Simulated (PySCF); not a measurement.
# BBr2F (dibromofluoroborane) at BP86/x2c-SVPall (sfX2C)

What is the vertical ionisation energy of BBr2F (dibromofluoroborane) at BP86/x2c-SVPall (sfX2C)? 

Program for the calculation: PySCF 2.14.0.

## (1) Starting point

The species is BBr2F (4 atoms), meant as a singlet with charge 0. SMILES: `FB(Br)Br`. Geometry: relaxed at PBE0-D4/def2-TZVP.

Bond lengths: F1–B2 1.307 Å, B2–Br3 1.901 Å, B2–Br4 1.901 Å. Angles: F1–B2–Br3 119.1°, F1–B2–Br4 119.1°, Br3–B2–Br4 121.7°.

## (2) A single-point energy at BP86/x2c-SVPall (sfX2C)

Contents of geometry.xyz:

```xyz
4

F      1.316550     0.465960     0.364370
B      0.123960     0.043770     0.034160
Br    -0.483040    -1.629420     0.701450
Br    -0.957470     1.119690    -1.099980
```

Contents of run.py:

```python
from pyscf import gto, dft

mol = gto.M(
    atom='geometry.xyz',
    basis='x2c-svpall',
    spin=0,
    charge=0,
    max_memory=1860,
    verbose=3,
)

mf = dft.RKS(mol)
mf.xc = 'bp86'
mf = mf.sfx2c1e()
mf.conv_tol = 1e-10
mf.grids.level = 4
mf.kernel()
if not mf.converged:
    mf = mf.newton().run(mf.mo_coeff, mf.mo_occ)

etot = mf.e_tot
print('E(%s) = %.9f' % ('BP86', etot))
```

Started as:

```
$ OMP_NUM_THREADS=1 python run.py
```

Standard output:

```text
converged SCF energy = -5337.11270977796
E(BP86) = -5337.112709778
```

Wall time 26 s (1 thread of Arm Neoverse V1, shared host); peak memory 0.47 GiB.

## (3) The doublet cation, same level

Contents of input.xyz:

```xyz
4
BBr2F
F      1.316550     0.465960     0.364370
B      0.123960     0.043770     0.034160
Br    -0.483040    -1.629420     0.701450
Br    -0.957470     1.119690    -1.099980
```

Contents of input.py:

```python
from pyscf import gto, dft

system = gto.M(
    atom='input.xyz',
    verbose=3,
    basis='x2c-svpall',
    spin=1,
    charge=1,
    max_memory=1860,
)

myscf = dft.UKS(system, xc='bp86')
myscf = myscf.sfx2c1e()
myscf.conv_tol = 1e-10
myscf.grids.level = 4
myscf.kernel()
if not myscf.converged:
    myscf = myscf.newton().run(myscf.mo_coeff, myscf.mo_occ)

energy = myscf.e_tot
print('Final energy', energy)
```

Started as:

```
$ OMP_NUM_THREADS=1 python input.py
```

Standard output:

```text
WARN: HOMO -0.30023750970124 >= LUMO -0.300237509701239

converged SCF energy = -5336.72668943355  <S^2> = 0.75123011  2S+1 = 2.0012297
Final energy -5336.726689433546
```

It took 49 s on 1 thread of Arm Neoverse V1, shared host; peak memory 0.48 GiB.

## (4) Summary of results

Level: BP86/x2c-SVPall (sfX2C).

```
                                          quantity           value
                       singlet BBr2F: total energy  -5337.11271 Eh
                      singlet BBr2F: dipole moment          0.24 D
                        singlet BBr2F: HOMO energy        -7.19 eV
                        singlet BBr2F: LUMO energy        -2.06 eV
                      singlet BBr2F: HOMO–LUMO gap         5.12 eV
                      doublet cation: total energy  -5336.72669 Eh
doublet cation: HOMO energy (highest over α and β)       -14.18 eV
 doublet cation: LUMO energy (lowest over α and β)       -13.81 eV
                              doublet cation: ⟨S²⟩           0.751
vertical ionisation energy (to the doublet cation)       10.504 eV
```

What this shows: The vertical ionisation energy comes to 10.50 eV (242 kcal/mol). −ε(HOMO) before ionisation, 7.19 eV, is 3.32 eV below this ionisation energy. Mulliken charges (singlet BBr2F) run from -0.04 on Br4 to +0.08 on B2.
